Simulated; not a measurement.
**MgInPd2: a trial structure relaxed**

Aim: relax MgInPd2 from this start, NaLi2N type (P6/mmm, No. 191), and see where it ends.

Method: DFT PBE, scalar-relativistic, plane waves, PAW.

### Step 1. The system as given

The structure is hexagonal, space group P6/mmm (No. 191). Conventional cell: a = 3.931 Å, b = 3.931 Å, c = 4.955 Å, α = 90.00°, β = 90.00°, γ = 120.00°. Around Mg (site symmetry 6/mmm) lie 2 In at 2.48 Å. In (site symmetry 6/mmm) is surrounded by 6 Pd at 2.27 Å and 2 Mg at 2.48 Å. Pd (site symmetry -6m2) is surrounded by 3 In at 2.27 Å and 3 Pd at 2.27 Å.

Structure file:

```
Mg In Pd
1.0
     3.93149    0.00000    0.00000
    -1.96575    3.40477    0.00000
     0.00000    0.00000    4.95476
Mg In Pd
1 1 2
Direct
  0.00000 0.00000 0.50000
  0.00000 0.00000 0.00000
  0.33333 0.66667 0.00000
  0.66667 0.33333 0.00000
```

### Step 2. A first look at the start

The input, input.yaml:

```yaml
crystal:
  lattice:
    - [3.9314925469, 0.0, 0.0]
    - [-1.9657462734, 3.4047724204, 0.0]
    - [0.0, 0.0, 4.9547593313]
  atoms:
    - { symbol: Mg, position: [0.0, 0.0, 0.5] }
    - { symbol: In, position: [0.0, 0.0, 0.0] }
    - { symbol: Pd, position: [0.3333333333, 0.6666666667, 0.0] }
    - { symbol: Pd, position: [0.6666666667, 0.3333333333, 0.0] }
basis:
  ecutwfc: 420
kpoints:
  mp_grid: { grid: [6, 6, 4] }
hamiltonian:
  xc: pbe
scf:
  occupations: { method: gaussian, width: 0.1 }
  lower_state_search: "off"
output:
  forces: true
  stress: true
  eigenvalues: true
```

On the command line:

```sh
> dft run input.yaml --threads 1 --pin off --max-ram 2560MiB --backend cpu --events-out ev --progress --plain --runs-dir out
```

The log of the run, cut to the lines that bear on the results:

```text
Warning: RAYON_NUM_THREADS=1 ignored (pool sized by the plan → 1); use --threads N
[...]
Pseudopotentials: kind: paw
Pseudopotential: Mg, paw, valence charge 10, recommended cutoff 420 eV (normal), Mg.paw
Pseudopotential: In, paw, valence charge 13, recommended cutoff 420 eV (normal), In.paw
Pseudopotential: Pd, paw, valence charge 18, recommended cutoff 420 eV (normal), Pd.paw
Functional definition: PBE
[...]
Crystal: 4 atoms, lattice volume = 66.324 Å³
Basis set: ecut = 420 eV, 1313 PW (Γ), exchange–correlation on 54×54×72 points (8 copies of the dense FFT grid, shifted against one another)
Bands: 36, of which v1, the nominal top of the filled ones, is band 30 counted from 1 (29 counted from 0)
Symmetry: 24 space group operations
Space group: P6/mmm (ITA 191), of the structure as read, at distance tolerance 4.0e-5 Å
k-points: 21 of 144
[...]
SCF iter   1: F=—  HF=-21458.103907 eV  |F-HF|=—  |Δ(HF+E_count)|=         —  Δρ=3.99e-3  dr2=1.46e-2  ethr=1.77e-3  ⟨swp⟩=6.7  Hψ=3135  notcnv=0
[...]
SCF iter   7: F=-21458.102770 eV  HF=-21458.102771 eV  |F-HF|=1.39e-8  |Δ(HF+E_count)|=   6.65e-9  Δρ=5.02e-6  dr2=1.69e-8  ethr=1.69e-10  ⟨swp⟩=8.5  Hψ=3345  notcnv=0
[...]
SCF converged after 7 iterations
Free energy (F): -21458.102770 eV
[...]
E sigma→0 (E₀):  -21458.096873 eV
Entropy (-TS):   -0.011795 eV (-2.949 meV/atom)
Fermi energy:    15.931880 eV
[...]
--- Forces (eV/Å), atoms counted from 1 ---
  atom   1  Mg     0.00000000    -0.00000000     0.00000000
  atom   2  In     0.00000000    -0.00000000     0.00000000
  atom   3  Pd     0.00000000    -0.00000000     0.00000000
  atom   4  Pd    -0.00000000     0.00000000     0.00000000
[...]
--- Stress (GPa, compression-positive) ---
      141.407694      -0.000000       0.000000
       -0.000000     141.407694       0.000000
        0.000000       0.000000      22.611831
  P = ⅓ Tr σ = 101.8091 GPa (1018.091 kbar)
--- Band table (eV; the first three rows and the last of 21) ---
[...]
```

Wall time 3.3 s (1 thread of Arm Neoverse V1, shared host); peak memory 0.35 GiB.

Read-out: pressure 101.8 GPa, largest force 0.00 eV/Å, gap on this mesh none (metal). Stress or forces are large, so a loose relaxation on a coarse mesh comes first.

### Step 3. Coarse relaxation

Changes to input.yaml since step 2:

```diff
@@ -23 +23,6 @@
   eigenvalues: true
+relax:
+  adjacent_minimum: "off"
+  f_tol: 0.04
+  max_steps: 70
+  cell: { stress_tol: 0.4 }
```

On the command line:

```sh
> dft run input.yaml --threads 1 --pin off --max-ram 2560MiB --backend cpu --events-out ev --progress --plain --runs-dir out
```

The log of the run:

```text
Warning: RAYON_NUM_THREADS=1 ignored (pool sized by the plan → 1); use --threads N
Engine: dft, aarch64-unknown-linux-gnu
[... 5 set-up lines as earlier in the session ...]
  parameter kappa = 0.804
  parameter beta = 0.06672455060314922
  exchange = pbe_x(kappa = kappa, mu = beta*pi^2/3)
  correlation = pbe_c(beta = beta)
Crystal: 4 atoms, lattice volume = 66.324 Å³
Basis set: ecut = 420 eV, 1313 PW (Γ), exchange–correlation on 54×54×72 points (8 copies of the dense FFT grid, shifted against one another)
Bands: 36, of which v1, the nominal top of the filled ones, is band 30 counted from 1 (29 counted from 0)
[... 2 set-up lines as earlier in the session ...]
k-points: 21 of 144
Non-local potential: Mg, projectors of the file, l = 0: 3, l = 1: 2, l = 2: 1
Non-local potential: In, projectors of the file, l = 0: 2, l = 1: 2, l = 2: 2, l = 3: 2
Non-local potential: Pd, projectors of the file, l = 0: 2, l = 1: 2, l = 2: 2, l = 3: 1
PAW form: soft (Blöchl's): semilocal exchange-correlation on the pseudo side does not see the compensation charge
PAW one-centre angular grid: Mg, 110 points (default); XC on 64 Gauss nodes
PAW one-centre angular grid: In, 590 points (default); XC on 64 Gauss nodes
PAW one-centre angular grid: Pd, 590 points (default); XC on 64 Gauss nodes
Initial density: superposition of atomic densities (neutral atoms: chi_scale 0, normalization atom), corrected by the library's trained network
Initial wavefunctions: pseudopotential atomic-orbital guess
Functional: x = pbe(κ = 0.804, μ = 0.2195149727645171), c = pbe(β = 0.06672455060314922)
SCF iter   1: F=—  HF=-21458.103905 eV  |F-HF|=—  |Δ(HF+E_count)|=         —  Δρ=3.99e-3  dr2=1.46e-2  ethr=1.77e-3  ⟨swp⟩=6.7  Hψ=3135  notcnv=0
preconditioner: auto → LDOS  [metal: Δε(μ)=0.032 eV  Ē_g=12.417 eV  σ=0.100 eV  W_gap=0.18  n_scr=22 (ndim 8)  ℏωp=27.0 eV  f_vac=0.047  D(μ)=2.72/eV (n_scr^D=22)  β→1.0]
SCF iter   2: F=—  HF=-21458.103023 eV  |F-HF|=—  |Δ(HF+E_count)|=   8.82e-4  Δρ=1.51e-3  dr2=1.28e-3  ethr=2.47e-5  ⟨swp⟩=2.7  Hψ=1496  notcnv=0
SCF iter   3: F=—  HF=-21458.102907 eV  |F-HF|=—  |Δ(HF+E_count)|=   1.15e-4  Δρ=9.15e-4  dr2=3.56e-4  ethr=2.17e-6  ⟨swp⟩=2.0  Hψ=1303  notcnv=0  defer=1
SCF iter   4: F=—  HF=-21458.102778 eV  |F-HF|=—  |Δ(HF+E_count)|=   1.29e-4  Δρ=2.07e-4  dr2=3.14e-5  ethr=6.04e-7  ⟨swp⟩=2.0  Hψ=1284  notcnv=0  defer=1
SCF iter   5: F=—  HF=-21458.102770 eV  |F-HF|=—  |Δ(HF+E_count)|=   8.16e-6  Δρ=4.45e-5  dr2=1.26e-6  ethr=5.32e-8  ⟨swp⟩=2.0  Hψ=1060  notcnv=0  defer=1
SCF iter   6: F=—  HF=-21458.102771 eV  |F-HF|=—  |Δ(HF+E_count)|=   2.07e-7  Δρ=1.22e-5  dr2=1.04e-7  ethr=2.14e-9  ⟨swp⟩=2.0  Hψ=1024  notcnv=0  defer=1
SCF iter   7: F=-21458.102770 eV  HF=-21458.102771 eV  |F-HF|=1.39e-8  |Δ(HF+E_count)|=   6.64e-9  Δρ=5.02e-6  dr2=1.69e-8  ethr=1.69e-10  ⟨swp⟩=8.5  Hψ=3344  notcnv=0
SCF 1 converged in 7 iterations: F = -21458.102770 eV  dr2 = 1.69e-8
relax step   1: F+E_penalty+E_count = -21458.10277049 eV  Δ(F+E_penalty+E_count) = +0.000e0 eV  max|allowed force component| = 5.320e-17 eV/Å  Δτ_max = 0.0000 Å  P = +101.809 GPa  Ω = 66.324 Å³  (7 SCF iters, dr2 threshold 1.00e-7 eV, accepted)
Crystal: 4 atoms, lattice volume = 73.670 Å³
Basis set: ecut = 420 eV, 1433 PW (Γ), exchange–correlation on 54×54×72 points (8 copies of the dense FFT grid, shifted against one another)
Initial density: handed on by an earlier stage of this run
Initial wavefunctions: those handed on with the density
iter 1 solved again at ethr=2.38e-4 eV; its pass at ethr=3.10e-3 eV (dr2=1.41e-1 eV) is discarded
SCF iter   1: F=—  HF=-21462.606150 eV  |F-HF|=—  |Δ(HF+E_count)|=         —  Δρ=9.15e-3  dr2=1.41e-1  ethr=2.38e-4  ⟨swp⟩=1.0  Hψ=3885  notcnv=0
preconditioner: auto → LDOS  [metal: Δε(μ)=0.083 eV  Ē_g=11.737 eV  σ=0.100 eV  W_gap=0.41  n_scr=22 (ndim 8)  ℏωp=25.6 eV  f_vac=0.075  D(μ)=3.22/eV (n_scr^D=22)  β→1.0]
SCF iter   2: F=—  HF=-21462.578274 eV  |F-HF|=—  |Δ(HF+E_count)|=   2.79e-2  Δρ=5.95e-3  dr2=2.82e-2  ethr=2.38e-4  ⟨swp⟩=2.4  Hψ=1269  notcnv=0
SCF iter   3: F=—  HF=-21462.574811 eV  |F-HF|=—  |Δ(HF+E_count)|=   3.46e-3  Δρ=3.31e-3  dr2=6.19e-3  ethr=4.77e-5  ⟨swp⟩=2.0  Hψ=1364  notcnv=0  defer=1
SCF iter   4: F=—  HF=-21462.572408 eV  |F-HF|=—  |Δ(HF+E_count)|=   2.40e-3  Δρ=6.73e-4  dr2=5.60e-4  ethr=1.05e-5  ⟨swp⟩=2.0  Hψ=1345  notcnv=0  defer=1
SCF iter   5: F=—  HF=-21462.572345 eV  |F-HF|=—  |Δ(HF+E_count)|=   6.27e-5  Δρ=1.95e-4  dr2=2.25e-5  ethr=9.49e-7  ⟨swp⟩=2.1  Hψ=1014  notcnv=0  defer=1
SCF iter   6: F=—  HF=-21462.572337 eV  |F-HF|=—  |Δ(HF+E_count)|=   8.72e-6  Δρ=5.89e-5  dr2=2.52e-6  ethr=3.82e-8  ⟨swp⟩=2.0  Hψ=1091  notcnv=0  defer=1
SCF iter   7: F=-21462.572337 eV  HF=-21462.572337 eV  |F-HF|=2.53e-8  |Δ(HF+E_count)|=   1.20e-7  Δρ=1.59e-5  dr2=1.50e-7  ethr=6.78e-10  ⟨swp⟩=7.4  Hψ=3144  notcnv=0
SCF 2 converged in 7 iterations: F = -21462.572337 eV  dr2 = 1.50e-7
relax step   2: F+E_penalty+E_count = -21462.57233665 eV  Δ(F+E_penalty+E_count) = -4.470e0 eV  max|allowed force component| = 3.701e-17 eV/Å  Δτ_max = 0.0000 Å  P = +56.378 GPa  Ω = 73.670 Å³  energy of the carried Pulay correction = -6.731e-3 eV  (7 SCF iters, dr2 threshold 4.00e-7 eV, accepted)
Crystal: 4 atoms, lattice volume = 82.708 Å³
Basis set: ecut = 420 eV, 1607 PW (Γ), exchange–correlation on 54×54×72 points (8 copies of the dense FFT grid, shifted against one another)
iter 1 solved again at ethr=4.98e-4 eV; its pass at ethr=3.10e-3 eV (dr2=2.94e-1 eV) is discarded
SCF iter   1: F=—  HF=-21465.172355 eV  |F-HF|=—  |Δ(HF+E_count)|=         —  Δρ=1.17e-2  dr2=2.96e-1  ethr=4.98e-4  ⟨swp⟩=1.0  Hψ=4054  notcnv=0
preconditioner: auto → LDOS  [metal: Δε(μ)=0.051 eV  Ē_g=10.914 eV  σ=0.100 eV  W_gap=0.28  n_scr=22 (ndim 8)  ℏωp=24.2 eV  f_vac=0.098  D(μ)=3.18/eV (n_scr^D=22)  β→1.0]
SCF iter   2: F=—  HF=-21465.117648 eV  |F-HF|=—  |Δ(HF+E_count)|=   5.47e-2  Δρ=4.31e-3  dr2=2.77e-2  ethr=4.98e-4  ⟨swp⟩=2.0  Hψ=899  notcnv=0
SCF iter   3: F=—  HF=-21465.114407 eV  |F-HF|=—  |Δ(HF+E_count)|=   3.24e-3  Δρ=2.02e-3  dr2=3.66e-3  ethr=4.70e-5  ⟨swp⟩=2.0  Hψ=1220  notcnv=0
SCF iter   4: F=—  HF=-21465.113046 eV  |F-HF|=—  |Δ(HF+E_count)|=   1.36e-3  Δρ=7.89e-4  dr2=6.58e-4  ethr=6.20e-6  ⟨swp⟩=2.0  Hψ=1385  notcnv=0
SCF iter   5: F=—  HF=-21465.112954 eV  |F-HF|=—  |Δ(HF+E_count)|=   9.24e-5  Δρ=1.97e-4  dr2=3.04e-5  ethr=1.12e-6  ⟨swp⟩=2.0  Hψ=1086  notcnv=0
SCF iter   6: F=—  HF=-21465.113000 eV  |F-HF|=—  |Δ(HF+E_count)|=   4.68e-5  Δρ=7.65e-5  dr2=6.40e-6  ethr=5.15e-8  ⟨swp⟩=2.0  Hψ=1151  notcnv=0
SCF iter   7: F=-21465.113000 eV  HF=-21465.113000 eV  |F-HF|=4.75e-8  |Δ(HF+E_count)|=   5.82e-7  Δρ=2.39e-5  dr2=3.01e-7  ethr=6.78e-10  ⟨swp⟩=6.8  Hψ=3715  notcnv=0
SCF 3 converged in 7 iterations: F = -21465.113000 eV  dr2 = 3.01e-7
relax step   3: F+E_penalty+E_count = -21465.11299981 eV  Δ(F+E_penalty+E_count) = -2.541e0 eV  max|allowed force component| = 1.156e-17 eV/Å  Δτ_max = 0.0000 Å  P = +27.152 GPa  Ω = 82.708 Å³  energy of the carried Pulay correction = -1.395e-2 eV  (7 SCF iters, dr2 threshold 4.00e-7 eV, accepted)
[... from here on, the SCF cycles and remarks between the steps are left out ...]
relax step   4: F+E_penalty+E_count = -21466.30226808 eV  Δ(F+E_penalty+E_count) = -1.189e0 eV  max|allowed force component| = 8.095e-18 eV/Å  Δτ_max = 0.0000 Å  P = +7.399 GPa  Ω = 94.542 Å³  energy of the carried Pulay correction = -2.197e-2 eV  (8 SCF iters, dr2 threshold 4.00e-7 eV, accepted)
relax step   5: F+E_penalty+E_count = -21466.44358301 eV  Δ(F+E_penalty+E_count) = -1.413e-1 eV  max|allowed force component| = 1.850e-17 eV/Å  Δτ_max = 0.0000 Å  P = +1.222 GPa  Ω = 99.336 Å³  energy of the carried Pulay correction = -2.500e-2 eV  (7 SCF iters, dr2 threshold 4.00e-7 eV, accepted)
relax step   6: F+E_penalty+E_count = -21466.44959909 eV  Δ(F+E_penalty+E_count) = -6.016e-3 eV  max|allowed force component| = 9.252e-18 eV/Å  Δτ_max = 0.0000 Å  P = +0.393 GPa  Ω = 99.619 Å³  energy of the carried Pulay correction = -2.527e-2 eV  (5 SCF iters, dr2 threshold 4.00e-7 eV, accepted)
relax step   7: F+E_penalty+E_count = -21466.44984765 eV  Δ(F+E_penalty+E_count) = -2.486e-4 eV  max|allowed force component| = 1.850e-17 eV/Å  Δτ_max = 0.0000 Å  P = +0.017 GPa  Ω = 100.009 Å³  energy of the carried Pulay correction = -2.550e-2 eV  (5 SCF iters, dr2 threshold 4.00e-7 eV, accepted)
relax step   8: F+E_penalty+E_count = -21466.64706538 eV  Δ(F+E_penalty+E_count) = -1.972e-1 eV  max|allowed force component| = 1.417e-17 eV/Å  Δτ_max = 0.0000 Å  P = +3.490 GPa  Ω = 100.009 Å³  stress off target by 4.22e0 GPa  SCF on the basis re-selected at this cell (its energy is not comparable with the rows above)  (8 SCF iters)
relax step   9: F+E_penalty+E_count = -21466.69466756 eV  Δ(F+E_penalty+E_count) = -4.760e-2 eV  max|allowed force component| = 1.041e-17 eV/Å  Δτ_max = 0.0000 Å  P = +1.265 GPa  Ω = 103.444 Å³  energy of the carried Pulay correction = -1.047e-3 eV  (7 SCF iters, dr2 threshold 4.00e-7 eV, accepted)
relax step  10: F+E_penalty+E_count = -21466.70248619 eV  Δ(F+E_penalty+E_count) = -7.819e-3 eV  max|allowed force component| = 9.252e-18 eV/Å  Δτ_max = 0.0000 Å  P = -0.135 GPa  Ω = 106.187 Å³  energy of the carried Pulay correction = -2.036e-3 eV  (7 SCF iters, dr2 threshold 4.00e-7 eV, accepted)
iter 1 solved again at ethr=4.55e-8 eV; its pass at ethr=3.10e-3 eV (dr2=2.69e-5 eV) is discarded
SCF iter   1: F=—  HF=-21466.702455 eV  |F-HF|=—  |Δ(HF+E_count)|=         —  Δρ=2.43e-4  dr2=3.55e-6  ethr=4.55e-8  ⟨swp⟩=3.0  Hψ=5050  notcnv=0
preconditioner: auto → LDOS  [metal: Δε(μ)=0.031 eV  Ē_g=9.458 eV  σ=0.100 eV  W_gap=0.17  n_scr=22 (ndim 8)  ℏωp=21.3 eV  f_vac=0.153  D(μ)=4.01/eV (n_scr^D=22)  β→1.0]
SCF iter   2: F=—  HF=-21466.703780 eV  |F-HF|=—  |Δ(HF+E_count)|=   1.33e-3  Δρ=3.32e-5  dr2=7.91e-7  ethr=6.01e-9  ⟨swp⟩=2.0  Hψ=1371  notcnv=0
SCF iter   3: F=—  HF=-21466.703780 eV  |F-HF|=—  |Δ(HF+E_count)|=   6.71e-7  Δρ=1.61e-5  dr2=2.58e-7  ethr=1.34e-9  ⟨swp⟩=2.3  Hψ=1338  notcnv=0
SCF iter   4: F=—  HF=-21466.703780 eV  |F-HF|=—  |Δ(HF+E_count)|=   3.43e-7  Δρ=3.52e-6  dr2=2.21e-8  ethr=4.38e-10  ⟨swp⟩=2.0  Hψ=1109  notcnv=0
SCF iter   5: F=-21466.703780 eV  HF=-21466.703780 eV  |F-HF|=1.93e-10  |Δ(HF+E_count)|=   1.12e-7  Δρ=5.62e-7  dr2=5.89e-10  ethr=4.34e-12  ⟨swp⟩=3.1  Hψ=2835  notcnv=0
SCF 11 converged in 5 iterations: F = -21466.703780 eV  dr2 = 5.89e-10
relax step  11: F+E_penalty+E_count = -21466.70378021 eV  Δ(F+E_penalty+E_count) = -1.294e-3 eV  max|allowed force component| = 1.619e-17 eV/Å  Δτ_max = 0.0000 Å  P = -0.172 GPa  Ω = 106.187 Å³  stress off target by 2.01e-1 GPa  SCF on the basis re-selected at this cell (its energy is not comparable with the rows above)  (5 SCF iters)
basis re-selected at this cell: Δ(F+E_penalty+E_count) = -1.294e-3 eV, ΔP = -0.037 GPa vs the last step (what re-selecting the basis moved, of the pressure what is left beyond the Pulay correction that the steps carried, after the strain that the cell walked since its last selection, with what the two solves' SCF thresholds leave and, on support functions, any second-order correction that the steps lacked; it is no measure of the basis error at this ecutwfc). This SCF's stress stands 2.01e-1 GPa from its target on what of the cell is left free (relax.cell.stress_tol is 4.00e-1 GPa) and its largest allowed force component is 1.62e-17 eV/Å (relax.f_tol is 4.00e-2 eV/Å): within both
SCF converged after 5 iterations
Free energy (F): -21466.703780 eV
Harris-Foulkes:  -21466.703780 eV  (|F-HF|=1.93e-10)
Internal energy: -21466.683756 eV  (E = F + TS)
E sigma→0 (E₀):  -21466.693768 eV
Entropy (-TS):   -0.020024 eV (-5.006 meV/atom)
Fermi energy:    7.947449 eV
--- Per-component energies (eV) ---
  E_band       = -1071.194128
  E_kinetic    = 1347.678100
  E_local      = -10035.359563  (includes V_loc(G=0)·N_el)
  E_nonlocal   = 898.603418
  E_hartree    = 4135.321371
  E_xc         = -579.736737
  E_vxc        = -557.292388  (∫ρ·V_xc dr)
  E_paw        = -11950.486828  (= ΣΔE_a)
  E_vpaw       = -995.466390  (= ΣTr[D̂ρ^β])
  E_aug_tail   = 0.000424  (compensation charges beyond the density's cutoff)
  E_ewald      = -5282.703942
  E_smearing   = -0.020024  (= −TS)
  E_closure    = 0.000000  (closes the sum)
  Σ components = -21466.703780   (vs F -21466.703780, Δ=0.00e0)
--- Forces (eV/Å), atoms counted from 1 ---
  atom   1  Mg     0.00000000    -0.00000000     0.00000000
  atom   2  In    -0.00000000    -0.00000000     0.00000000
  atom   3  Pd     0.00000000    -0.00000000     0.00000000
  atom   4  Pd    -0.00000000     0.00000000    -0.00000000
  max |Σ_I F_I| component: 8.68e-30 eV/Å
--- Stress (GPa, compression-positive) ---
       -0.201223      -0.000000       0.000000
       -0.000000      -0.201223       0.000000
        0.000000       0.000000      -0.114558
  P = ⅓ Tr σ = -0.1723 GPa (-1.723 kbar)
--- Band table (eV; the first three rows and the last of 21) ---
  k-point 0: bands = ["-75.6359", "-75.6021", "-68.7728", "-41.5974", "-41.5974", "-41.4246", "-41.4246", "-41.1264", "-41.0898", "-35.5422", "-35.5422", "-35.5083", "-6.3313", "-6.1436", "-6.1436", "-6.1261", "-6.1261", "0.5831", "4.6925", "4.6925", "5.2516", "5.5232", "5.5232", "5.6827", "5.6827", "6.8120", "6.8741", "6.8741", "7.0132", "9.1859", "11.2256", "12.0659", "12.0659", "13.2338", "13.2338", "14.9441"]
  k-point 1: bands = ["-75.6359", "-75.6021", "-68.7728", "-41.5974", "-41.5974", "-41.4246", "-41.4246", "-41.1264", "-41.0898", "-35.5422", "-35.5422", "-35.5084", "-6.3267", "-6.1437", "-6.1437", "-6.1260", "-6.1260", "0.6969", "4.7011", "4.7011", "4.9478", "5.5247", "5.5247", "5.6694", "5.6694", "6.2067", "6.8619", "6.8619", "7.0353", "10.7622", "11.4128", "12.3441", "12.3441", "13.5192", "13.5192", "14.1244"]
  k-point 2: bands = ["-75.6359", "-75.6021", "-68.7728", "-41.5974", "-41.5974", "-41.4246", "-41.4246", "-41.1264", "-41.0898", "-35.5422", "-35.5422", "-35.5085", "-6.3220", "-6.1438", "-6.1438", "-6.1260", "-6.1260", "0.8272", "4.5390", "4.7098", "4.7098", "5.5264", "5.5264", "5.6560", "5.6560", "6.0089", "6.8497", "6.8497", "7.0577", "11.7158", "12.3365", "13.1057", "13.1057", "13.2402", "13.2402", "13.9374"]
  k-point 20: bands = ["-75.6190", "-75.6190", "-68.7728", "-41.6170", "-41.5112", "-41.5112", "-41.4052", "-41.1081", "-41.1081", "-35.5422", "-35.5422", "-35.5085", "-6.2951", "-6.1707", "-6.1707", "-6.1482", "-6.1482", "2.0276", "4.4705", "4.9484", "4.9484", "5.5433", "6.0031", "6.0031", "6.2293", "6.2293", "6.8643", "6.8643", "7.1996", "7.3428", "7.5068", "9.5276", "9.5276", "14.6455", "14.9956", "16.4410"]
--- Relaxed structure (9 steps of the walk, 9 accepted, 2 SCFs on fresh bases) ---
  F+E_penalty+E_count = -21466.70378021 eV   max|allowed force component| = 1.619e-17 eV/Å   (the final SCF, on the basis selected at the relaxed cell)
  cell:  # Å, volume = 106.1874 Å³
    - [4.70130021457338, -3.4519925934041274e-11, -7.735609052221634e-33]
    - [-2.350650107256795, 4.07144541665504, 5.914698930326846e-33]
    - [-9.748989900780956e-33, 2.9787215994073798e-33, 5.547613389574776]
  atoms:
    - { symbol: Mg, position: [-5.4586293604147866e-36, 7.276928735425845e-35, 0.5000000000000001] }
    - { symbol: In, position: [-3.1993778439920914e-34, -2.1123716207978327e-34, -9.883310571778616e-83] }
    - { symbol: Pd, position: [0.33333333333333337, 0.6666666666666667, 4.276423536147513e-50] }
    - { symbol: Pd, position: [0.666666666666667, 0.33333333333333337, 8.552847072295026e-50] }
```

Run time: 47 s. Hardware: 1 thread of Arm Neoverse V1, shared host; peak memory 0.4 GiB.

Step by step:

```
step  E - E(step 1) (eV/cell)  largest force component (eV/Å)  pressure (GPa)  volume (Å³)
   1                   0.0000                          0.0000          101.81        66.32
   2                  -4.4696                          0.0000           56.38        73.67
   3                  -7.0102                          0.0000           27.15        82.71
   4                  -8.1995                          0.0000            7.40        94.54
   5                  -8.3408                          0.0000            1.22        99.34
   6                  -8.3468                          0.0000            0.39        99.62
   7                  -8.3471                          0.0000            0.02       100.01
   8                  -8.5443                          0.0000            3.49       100.01
   9                  -8.5919                          0.0000            1.27       103.44
  10                  -8.5997                          0.0000           -0.14       106.19
  11                  -8.6010                          0.0000           -0.17       106.19
```

Step 1 is the start. Steps 8, 11 each repeat the geometry before them on a plane-wave basis chosen anew, so the energy can jump there without any move.

|  | before | after | change |
| --- | --- | --- | --- |
| a (Å) | 3.931 | 4.701 | +19.6 % |
| b (Å) | 3.931 | 4.701 | +19.6 % |
| c (Å) | 4.955 | 5.548 | +12.0 % |
| volume (Å³/atom) | 16.58 | 26.55 | +60.1 % |
| shortest distance (Å) | 2.270 | 2.714 | +19.6 % |
| space group (0.01 Å) | P6/mmm | P6/mmm | same |

The run keeps the 24 symmetry operations of the start, so it could not have lowered the symmetry.

[end of part 1 of 2]
